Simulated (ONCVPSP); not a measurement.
# Pseudopotential generation for Ti: ONCV, PBE

Task: generate the file, and judge it by its errors in other configurations, its logarithmic derivatives, its ghosts and its cutoff.

The numbers are computed with ONCVPSP 4.0.1.1 (patched build) (PBE, scalar-relativistic, spin-unpolarised reference atom).

### Step 1. Settings

The settings as typed:

```json
{
 "element": "titanium (Ti, Z = 22)",
 "type": "optimised norm-conserving Vanderbilt (ONCV)",
 "frozen core": "[Ne] 3s2",
 "valence charge": "10",
 "reference configuration": "3p6 3d2 4s2",
 "partial waves": "4s: rc 2.70 bohr, ncon 3, nbas 8, qcut 3 1/bohr, 2 projectors, debl 3 Ha; 3p: rc 1.00 bohr, ncon 4, nbas 7, qcut 7.4 1/bohr, 2 projectors, debl 0.7 Ha; 3d: rc 1.70 bohr, ncon 4, nbas 8, qcut 8.9 1/bohr, 3 projectors, debl 0.4 Ha",
 "local potential": "polynomial inside 0.65 bohr (lpopt 5, dvloc0 3 Ha)",
 "core correction": "Teter function, fcfact 3.25, rcfact 1.65"
}
```

The outer shells as boxes (Hund's rule for the drawing; the calculation is spin-unpolarised):

```
[Ne] core
3s [↑↓]
3p [↑↓][↑↓][↑↓]
3d [↑ ][↑ ][  ][  ][  ]
4s [↑↓]
```

An earlier all-electron run gives the scale for the radii.

All-electron outer shells of the reference configuration (PBE, scalar-relativistic, ld1.x):

```csv
shell,level (eV),outermost node (bohr),outermost maximum (bohr)
3s,-62.63,0.40,0.87
3p,-38.86,0.37,0.90
4s,-4.47,1.24,2.92
3d,-4.26,–,0.98
4p,-1.47,1.39,3.80
```

### Step 2. Generation

Input file Ti.dat:

```
# ATOM AND REFERENCE CONFIGURATION
# atsym  z   nc   nv     iexc    psfile
  Ti 22.00    4    3        4      upf
#
#   n    l    f
    1    0    2.00
    2    0    2.00
    2    1    6.00
    3    0    2.00
    3    1    6.00
    3    2    2.00
    4    0    2.00
#
# PSEUDOPOTENTIAL AND OPTIMIZATION
# lmax
    2
#
#   l,   rc,      ep,       ncon, nbas, qcut
    0    2.70    0.00    3    8    3.00
    1    1.00    0.00    4    7    7.40
    2    1.70    0.00    4    8    8.90
#
# LOCAL POTENTIAL
# lloc, lpopt,  rc(5),   dvloc0
    4    5    0.65    3.00
#
# VANDERBILT-KLEINMAN-BYLANDER PROJECTORs
# l, nproj, debl
    0    2    3.00
    1    2    0.70
    2    3    0.40
#
# MODEL CORE CHARGE
# icmod, fcfact, rcfact
    3    3.25    1.65
#
# LOG DERIVATIVE ANALYSIS
# epsh1, epsh2, depsh
   -3.00    5.00    0.02
#
# OUTPUT GRID
# rlmax, drl
    6.00    0.01
#
# TEST CONFIGURATIONS
# ncnf
    4
# nvcnf
#   n    l    f
    3
    3    1    6.00
    3    2    2.00
    4    0    1.00
#
    3
    3    1    6.00
    3    2    2.00
    4    0    0.00
#
    3
    3    1    6.00
    3    2    1.00
    4    0    0.00
#
    3
    3    1    6.00
    3    2    3.00
    4    0    0.00
#
```

Launch:

```bash
$ oncvpsp.x < Ti.dat > Ti.out
```

The output, Ti.out (without the consistency checks and plot data):

```text
ONCVPSP  (Optimized Norm-Conservinng Vanderbilt PSeudopotential)
scalar-relativistic version 4.0.1.1, modified

#   n    l    f        energy (Ha)
    1    0    2.00    -1.7892815E+02
    2    0    2.00    -1.9732061E+01
    2    1    6.00    -1.6326222E+01
    3    0    2.00    -2.3017400E+00
    3    1    6.00    -1.4281096E+00
    3    2    2.00    -1.5651097E-01
    4    0    2.00    -1.6415853E-01

Reference configufation results
  iterations    22
  all-electron total energy (Ha)   -8.53564434D+02

Begin loop to  construct optimized pseudo wave functions
and semi-local pseudopoentials for all angular momenta

   Wellstate for l =  0  n =  7
     eigenvalue =   2.8358
     asymptotic potential =   3.3358
     half-point radius =  4.9635

Calculating optimized projector #   1

 for l=   0

    Fraction of norm inside rc  0.291285
    Optimizing pswf for qcut=   3.00 a_B^-1,  ecut=   4.50 Ha
    Residual kinetic energy error=  1.15D-05 Ha

    Energy error per electron        Cutoff
         Ha          eV             Ha
         0.01000     0.27211        1.60
         0.00100     0.02721        2.78
         0.00010     0.00272        3.67
         0.00001     0.00027        4.78

Calculating optimized projector #   2

 for l=   0

    Fraction of norm inside rc  0.154433
    Optimizing pswf for qcut=   3.00 a_B^-1,  ecut=   4.50 Ha
    Residual kinetic energy error=  4.67D-02 Ha

    Energy error per electron        Cutoff
         Ha          eV             Ha
         0.01000     0.27211        6.70
         0.00100     0.02721       27.08
         0.00010     0.00272       41.95
         0.00001     0.00027       78.90

WARNING wellstate: negative energy specified for n= 4 l=  1
WARNING scattering state with energy  0.25000000
WARNING will be used for the first projector

   Wellstate for l =  1  n =  4
     eigenvalue =   0.2500
     asymptotic potential =   0.7500
     half-point radius =  3.7263

Calculating optimized projector #   1

 for l=   1

    Fraction of norm inside rc  0.474631
    Optimizing pswf for qcut=   7.38 a_B^-1,  ecut=  27.27 Ha
    Residual kinetic energy error=  1.90D-03 Ha

    Energy error per electron        Cutoff
         Ha          eV             Ha
         0.01000     0.27211       14.45
         0.00100     0.02721       38.57
         0.00010     0.00272      128.57
         0.00001     0.00027      152.40

Calculating optimized projector #   2

 for l=   1

    Fraction of norm inside rc  0.058966
    Optimizing pswf for qcut=   7.38 a_B^-1,  ecut=  27.27 Ha
    Residual kinetic energy error=  3.26D-04 Ha

    Energy error per electron        Cutoff
         Ha          eV             Ha
         0.01000     0.27211       11.89
         0.00100     0.02721       16.81
         0.00010     0.00272       59.57
         0.00001     0.00027      185.56

   Wellstate for l =  2  n =  4
     eigenvalue =   0.2435
     asymptotic potential =   0.7435
     half-point radius =  7.0898

   Wellstate for l =  2  n =  5
     eigenvalue =   0.6435
     asymptotic potential =   1.1435
     half-point radius =  7.2737

Calculating optimized projector #   1

 for l=   2

    Fraction of norm inside rc  0.644364
    Optimizing pswf for qcut=   8.89 a_B^-1,  ecut=  39.54 Ha
    Residual kinetic energy error=  3.72D-06 Ha

    Energy error per electron        Cutoff
         Ha          eV             Ha
         0.01000     0.27211       24.71
         0.00100     0.02721       30.21
         0.00010     0.00272       34.29
         0.00001     0.00027       38.21

Calculating optimized projector #   2

 for l=   2

    Fraction of norm inside rc  0.103061
    Optimizing pswf for qcut=   8.89 a_B^-1,  ecut=  39.54 Ha
    Residual kinetic energy error=  1.72D-06 Ha

    Energy error per electron        Cutoff
         Ha          eV             Ha
         0.01000     0.27211       21.43
         0.00100     0.02721       28.06
         0.00010     0.00272       32.95
         0.00001     0.00027       36.91

Calculating optimized projector #   3

 for l=   2

    Fraction of norm inside rc  0.069160
    Optimizing pswf for qcut=   8.89 a_B^-1,  ecut=  39.54 Ha
    Residual kinetic energy error=  3.58D-06 Ha

    Energy error per electron        Cutoff
         Ha          eV             Ha
         0.01000     0.27211       21.92
         0.00100     0.02721       28.84
         0.00010     0.00272       33.84
         0.00001     0.00027       37.90

Construct Vanderbilt / Kleinmman-Bylander projectors

B matrix Hermiticity error, ll=   0
   1   2    6.4972E-05

  Orthonormal projector coefficients  8.4539E+00  8.9023E-01

B matrix Hermiticity error, ll=   1
   1   2    1.4452E-04

  Orthonormal projector coefficients  1.1212E+01  4.0833E+00

B matrix Hermiticity error, ll=   2
   1   2    2.0681E-05
   1   3   -3.7294E-05
   2   3    8.8255E-06

  Orthonormal projector coefficients  4.7132E+00 -2.9295E+00 -2.7845E+00

Model core correction analysis
  based on d2Exc/dn_idn_j

d2excae - all-electron derivatives

   -3.620794D-02   -2.459337D-02   -2.708927D-03
   -2.459372D-02   -2.265123D-02   -9.771140D-03
   -2.708309D-03   -9.768160D-03   -2.960987D-02

d2excps - pseudofunction derivatives with no core correction

   -4.489512D-02   -3.088397D-02   -2.340676D-03
   -3.088477D-02   -2.710356D-02   -1.014206D-02
   -2.339992D-03   -1.013888D-02   -2.992961D-02

rms 2nd derivative error    4.410693E-03

rmatch, rhocmatch    0.5860   11.9356

Teter function model core charge with specified parameters

d2excps - pseudofunction derivatives with core correction

   -3.884493D-02   -2.827414D-02   -2.346460D-03
   -2.827463D-02   -2.584981D-02   -1.014618D-02
   -2.345781D-03   -1.014300D-02   -2.992854D-02

rms 2nd derivative error    2.234261E-03

Pseudoatom total energy  -37.731842

Diagnostic tests using Vanderbilt-Kleinman-Bylander pseudopotentials
  1 or more projectors used as specified by nproj input data

   l    rcore       rmatch      e in        delta e   norm test  slope test

   0   2.7102019   2.7924895  -0.1641585   0.0000027   1.0000242   0.9998165
   0   2.7102019   2.7924895   2.8358415   0.0004590   1.0000693   1.0000693

   1   1.0040073   1.0344911  -1.4281096  -0.0000217   1.0001074   1.0001691
   1   1.0040073   1.0344911   0.2500000   0.0000129   1.0002838   1.0002838

   2   1.7098465   1.7617612  -0.1565110  -0.0000005   1.0000566   1.0000588
   2   1.7098465   1.7617612   0.2434890  -0.0000006   1.0001153   1.0001153
   2   1.7098465   1.7617612   0.6434890   0.0000001   1.0001432   1.0001432

 Testing for bound ghosts
   n   l    E NL Schr. Eq   E Basis Diag.   E Cutoff

       0                       -5.599455     35.43  WARNING - GHOST(-)
   1   0       -0.164156       -0.160815     35.43

   2   1       -1.428131       -1.419317    219.53

   3   2       -0.156511       -0.150775    151.51

 Testing for highly-localized positive-energy ghosts
       l    <radius>/rc     E Basis Diag.   E Cutoff

       0        0.652529        3.854024     35.43  WARNING - GHOST(+)

Test configuration 0

   n   l     f        eae           eps        diff
   1   0  2.0000 -178.92814636
   2   0  2.0000  -19.73206107
   2   1  6.0000  -16.32622220
   3   0  2.0000   -2.30174004
   3   1  6.0000   -1.42810959   -1.42813134   -2.17D-05
   3   2  2.0000   -0.15651097   -0.15651148   -5.07D-07
   4   0  2.0000   -0.16415853   -0.16415588    2.65D-06

    Total energies and differences
      AE_ref= -8.53564434D+02  AE_tst= -8.53564434D+02  dif=  0.00D+00
      PS_ref= -3.77318419D+01  PS_tst= -3.77318419D+01  dif=  0.00D+00
      PSP excitation error=  0.00D+00

Test configuration 1

   n   l     f        eae           eps        diff
   1   0  2.0000 -179.19977875
   2   0  2.0000  -19.99822907
   2   1  6.0000  -16.59286259
   3   0  2.0000   -2.56945398
   3   1  6.0000   -1.69605428   -1.69292418    3.13D-03
   3   2  2.0000   -0.41776036   -0.41594222    1.82D-03
   4   0  1.0000   -0.38038938   -0.38048312   -9.37D-05

    Total energies and differences
      AE_ref= -8.53564434D+02  AE_tst= -8.53294436D+02  dif=  2.70D-01
      PS_ref= -3.77318419D+01  PS_tst= -3.74617573D+01  dif=  2.70D-01
      PSP excitation error= -8.63D-05

Test configuration 2

   n   l     f        eae           eps        diff
   1   0  2.0000 -179.52514372
   2   0  2.0000  -20.31618171
   2   1  6.0000  -16.91144416
   3   0  2.0000   -2.88664728
   3   1  6.0000   -2.01257144   -2.00372144    8.85D-03
   3   2  2.0000   -0.72322626   -0.71749745    5.73D-03

    Total energies and differences
      AE_ref= -8.53564434D+02  AE_tst= -8.52795674D+02  dif=  7.69D-01
      PS_ref= -3.77318419D+01  PS_tst= -3.69631680D+01  dif=  7.69D-01
      PSP excitation error=  8.60D-05

Test configuration 3

   n   l     f        eae           eps        diff
   1   0  2.0000 -180.15988853
   2   0  2.0000  -20.98142276
   2   1  6.0000  -17.57409133
   3   0  2.0000   -3.49278910
   3   1  6.0000   -2.60632768   -2.59557323    1.08D-02
   3   2  1.0000   -1.27486526   -1.26311126    1.18D-02

    Total energies and differences
      AE_ref= -8.53564434D+02  AE_tst= -8.51805360D+02  dif=  1.76D+00
      PS_ref= -3.77318419D+01  PS_tst= -3.59812896D+01  dif=  1.75D+00
      PSP excitation error=  8.52D-03

Test configuration 4

   n   l     f        eae           eps        diff
   1   0  2.0000 -179.04183319
   2   0  2.0000  -19.81497727
   2   1  6.0000  -16.41195376
   3   0  2.0000   -2.40756705
   3   1  6.0000   -1.54122886   -1.53453481    6.69D-03
   3   2  3.0000   -0.29490433   -0.29295937    1.94D-03

    Total energies and differences
      AE_ref= -8.53564434D+02  AE_tst= -8.53292677D+02  dif=  2.72D-01
      PS_ref= -3.77318419D+01  PS_tst= -3.74563884D+01  dif=  2.75D-01
      PSP excitation error= -3.70D-03
```

It took 6 s on 1 thread of Neoverse-N1, shared host.

The projector energies used in the p channel were -1.428, 0.250 Ha; the program set a typed value aside.

All-electron and pseudo partial waves u(r) = r·R(r), from the program's wave files:

```csv
r (bohr),4s AE,4s PS,3p AE,3p PS
0.135,0.0874,0.0016,-0.4942,0.0578
0.270,0.1344,0.0052,-0.3567,0.2229
0.405,-0.0199,0.0124,0.1384,0.4507
0.540,-0.1718,0.0246,0.5893,0.6836
0.675,-0.2500,0.0427,0.8791,0.8849
0.810,-0.2529,0.0671,1.0120,1.0092
0.945,-0.2014,0.0981,1.0298,1.0296
1.080,-0.1181,0.1352,0.9760,0.9759
1.215,-0.0207,0.1775,0.8845,0.8845
1.350,0.0789,0.2239,0.7780,0.7779
1.485,0.1734,0.2726,0.6701,0.6700
1.620,0.2590,0.3219,0.5685,0.5684
1.755,0.3339,0.3703,0.4769,0.4769
1.890,0.3975,0.4161,0.3968,0.3967
2.025,0.4502,0.4581,0.3280,0.3279
2.160,0.4928,0.4951,0.2698,0.2697
2.295,0.5262,0.5264,0.2211,0.2210
2.430,0.5514,0.5511,0.1806,0.1806
2.565,0.5692,0.5691,0.1473,0.1472
2.700,0.5806,0.5806,0.1198,0.1198
2.835,0.5862,0.5862,0.0973,0.0973
2.970,0.5868,0.5868,0.0789,0.0789
3.105,0.5831,0.5831,0.0639,0.0639
3.240,0.5758,0.5758,0.0517,0.0517
3.375,0.5653,0.5653,0.0417,0.0417
3.510,0.5522,0.5522,0.0337,0.0337
```

Densities times 4π (e/bohr³); a dash where the program caps the true core:

```csv
r (bohr),pseudo valence,true core,model core
0.135,1.117,–,36.47
0.405,8.155,–,22.06
0.675,12.2,6.847,7.641
0.945,8.736,2.78,1.298
1.215,4.045,1.041,0.06593
1.485,1.704,0.3325,0.0001595
1.755,0.7624,0.09855,0.0003222
2.025,0.3915,0.02829,2.22e-05
2.295,0.2384,0.008024,8.977e-06
2.565,0.165,0.002272,3.459e-06
2.835,0.1215,0.0006447,2.95e-07
3.105,0.09121,0.0001834,0
3.375,0.06854,5.235e-05,0
```

### Step 3. Transferability, from the output's test configurations

The tests as a table, with energies relative to 3p6 3d2 4s2.

| valence configuration | charge | ΔE all-electron (eV) | error AE − PS (meV) |
| --- | --- | --- | --- |
| 3p6 3d2 4s1 | +1 | 7.347 | -2.3 |
| 3p6 3d2 4s0 | +2 | 20.919 | +2.3 |
| 3p6 3d1 4s0 | +3 | 47.867 | +232 |
| 3p6 3d3 4s0 | +1 | 7.395 | -101 |

### Step 4. Logarithmic derivatives

Taken from the files of the generation run. The phase is arctan(r·R′/R) of the radial function R, unwrapped, with energies in Ha. A pole is an energy at which the radial function vanishes at the test radius. The pseudo phase is shifted by a multiple of π to meet the all-electron one at the reference energy. Levels narrower than the energy grid can be missing from the poles. The last column is the largest difference on the grid between −0.5 and +0.5 Ha.

```tsv
channel	radius (bohr)	reference (Ha)	poles AE	poles PS	window around the reference with phases within 0.05 rad (Ha)	largest difference near zero (rad)
s	2.74	-0.16	-2.29, 0.95, 4.87	0.92, 3.77	-2.2 to 2.3	0.004
p	1.02	-1.43	3.80	3.79	the whole range	0.000
d	1.73	-0.16	0.51	0.51	the whole range	0.000
```

Phases (rad) along the scan:

```csv
E (Ha),s AE,s PS,p AE,p PS
-2.98,1.375,-1.762,-0.183,-0.183
-2.54,1.341,-1.785,-0.455,-0.455
-2.10,-1.796,-1.817,-0.691,-0.691
-1.66,-1.858,-1.868,-0.878,-0.878
-1.22,-1.952,-1.959,-1.021,-1.021
-0.78,-2.179,-2.187,-1.131,-1.131
-0.34,-3.140,-3.143,-1.216,-1.216
0.10,-4.311,-4.312,-1.284,-1.284
0.54,-4.595,-4.600,-1.339,-1.339
0.98,-4.720,-4.728,-1.385,-1.385
1.42,-4.820,-4.832,-1.424,-1.424
1.86,-4.965,-4.985,-1.458,-1.458
2.30,-5.447,-5.497,-1.488,-1.488
2.74,-7.188,-7.189,-1.515,-1.515
3.18,-7.606,-7.615,-1.539,-1.539
3.62,-7.724,-7.774,-1.562,-1.562
4.06,-7.785,-10.607,-1.583,-1.584
4.50,-7.826,-10.891,-1.604,-1.605
4.94,-7.859,-10.942,-1.624,-1.625
```

### Step 5. Convergence and ghost test

From the same output: the cutoffs (Ha) at which the residual kinetic energy of the hardest occupied pseudo-wave falls to 1 and 0.1 mHa per electron are 39 Ha and 129 Ha.

The program's own ghost test: GHOST(-) flagged for s at -152.4 eV; GHOST(+) flagged for s at 104.9 eV.

Cutoff (Ha) at which the first wave of each channel reaches a given error (Ha per electron):

```csv
error,s,p,d
1.0e-02,1.6,14.4,24.7
3.2e-03,2.3,17.6,27.7
1.0e-03,2.8,38.6,30.2
3.2e-04,3.3,107.3,32.4
1.0e-04,3.7,128.6,34.3
3.2e-05,4.1,142.0,36.1
1.0e-05,4.8,152.4,38.2
```

### Step 6. What came out

| quantity | value |
| --- | --- |
| cutoffs for 1 and 0.1 mHa per electron, occupied waves | 39 Ha and 129 Ha |
| bound ghosts | s at -152.37 eV |
| GHOST(+) flags | s at 105 eV |
| largest test error (AE − PS) | +232 meV, for 3p6 3d1 4s0 |
| largest phase difference near zero energy, channels read | 0.004 rad |
| rms error of d²Exc/dn², without and with the model core | 4.41 and 2.23 mHa |
| projector energies reset by the program | p: -1.428, 0.250 Ha |

**Reading.** A bound ghost (s) makes it unfit for use: electrons can fall into a state that the atom doesn't have. By total energies transferability is poor: the largest error is 232 meV on 47.9 eV, for 3p6 3d1 4s0. That test lies far up in energy; among those under 40 eV, nearer to bonding, the largest error is 101 meV. By its cutoff, 39 Ha for the looser tolerance, it is hard. The tighter tolerance needs 129 Ha, and converged work needs a cutoff nearer that. At the looser tolerance the 3p wave is the slowest; 3d needs 30 Ha. Near zero energy the phases of the channels with partial waves agree within 0.004 rad. The program also flags highly localised states, GHOST(+) (s).
